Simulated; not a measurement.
# BeH2: the cost of one run

Computed with an electronic-structure code (DFT PBE, scalar-relativistic, plane waves, PAW, unless a step names another level, unless a step's input says otherwise).

### Step 1. The system as given

Symmetry: Pm, No. 6, monoclinic system. The conventional cell has a = 4.313 Å, b = 7.620 Å, c = 4.315 Å, α = 90.00°, β = 90.01°, γ = 90.00°. Be (site symmetry 1) is surrounded by 4 H at 1.43 to 1.44 Å. Be (site symmetry m) has 4 H at 1.40 to 1.47 Å as nearest neighbours. Be (site symmetry m) has 4 H at 1.41 to 1.45 Å as nearest neighbours. H (site symmetry 1) has 2 Be at 1.42 to 1.43 Å as nearest neighbours. H (site symmetry 1) is surrounded by 2 Be at 1.43 to 1.44 Å. H (site symmetry 1) is surrounded by 2 Be at 1.42 to 1.44 Å. Only part of the 13 independent sites is listed.

Structure file:

```
CELL_PARAMETERS angstrom
4.31481 0.00000 0.00077
0.00000 7.61999 0.00000
-0.00146 0.00000 4.31326
ATOMIC_POSITIONS crystal
Be 0.01569 0.74999 0.97774
Be 0.01569 0.25001 0.97774
Be 0.73325 0.00000 0.30404
Be 0.20604 0.00000 0.65843
Be 0.33990 0.50000 0.26302
Be 0.69444 0.50000 0.79077
H 0.76988 0.84367 0.12806
H 0.26678 0.84662 0.83929
H 0.16465 0.65686 0.22596
H 0.87583 0.65277 0.72876
H 0.76988 0.15633 0.12806
H 0.26678 0.15338 0.83929
H 0.16465 0.34314 0.22596
H 0.87583 0.34723 0.72876
H 0.88545 0.00000 0.59182
H 0.40368 0.00000 0.38717
H 0.42320 0.50000 0.59294
H 0.62778 0.50000 0.11122
```

The cell was relaxed beforehand at this level, from a generated guess; it needn't be the stable form of this composition. At a tolerance of 0.02 Å it has space group Pm (No. 6); it has 7.88 Å³/atom, an uncorrected energy of -0.03 eV/atom over the elements and, on its mesh, gap 5.86 eV.

### Step 2. Seeking the band edges over the whole zone

input.yaml

```yaml
crystal:
  lattice:
    - [4.3148076539, 0.0, 0.0007709617]
    - [0.0, 7.6199933496, 0.0]
    - [-0.0014617018, 0.0, 4.3132575305]
  atoms:
    - { symbol: Be, position: [0.0156910656, 0.7499910159, 0.9777368509] }
    - { symbol: Be, position: [0.0156910656, 0.2500089841, 0.9777368509] }
    - { symbol: Be, position: [0.7332505365, 0.0, 0.3040376537] }
    - { symbol: Be, position: [0.2060391751, 0.0, 0.6584278223] }
    - { symbol: Be, position: [0.3398992969, 0.5, 0.2630205213] }
    - { symbol: Be, position: [0.6944374501, 0.5, 0.7907667789] }
    - { symbol: H, position: [0.7698800797, 0.843670901, 0.1280608166] }
    - { symbol: H, position: [0.2667829655, 0.846622733, 0.8392925096] }
    - { symbol: H, position: [0.1646521896, 0.6568581094, 0.2259624282] }
    - { symbol: H, position: [0.8758299739, 0.6527674187, 0.7287637352] }
    - { symbol: H, position: [0.7698800797, 0.156329099, 0.1280608166] }
    - { symbol: H, position: [0.2667829655, 0.153377267, 0.8392925096] }
    - { symbol: H, position: [0.1646521896, 0.3431418906, 0.2259624282] }
    - { symbol: H, position: [0.8758299739, 0.3472325813, 0.7287637352] }
    - { symbol: H, position: [0.8854457765, 0.0, 0.591818085] }
    - { symbol: H, position: [0.4036846442, 0.0, 0.3871703317] }
    - { symbol: H, position: [0.4231957621, 0.5, 0.5929398313] }
    - { symbol: H, position: [0.6277786096, 0.5, 0.1112163334] }
basis:
  ecutwfc: 420
kpoints:
  mp_grid: { grid: [6, 4, 6] }
  band_path: { path: [VBM, CBM], npoints: 2 }
hamiltonian:
  xc: pbe
scf:
  occupations: { method: gaussian, width: 0.02 }
output:
  forces: false
  stress: false
  eigenvalues: true
checkpoint:
  read: start.run
  write: ck
  compress: false
  write_wavefunctions: false
  write_every: 100000
```

Launch:

```bash
dft run input.yaml --threads 1 --pin off --max-ram 2560MiB --backend cpu --events-out ev --progress --plain --runs-dir out
```

**Question.** How long does this run take on 1 thread of Arm Neoverse V1, shared host, and how much memory does it need?

About 3.3 min, with a peak of 0.43 GiB.
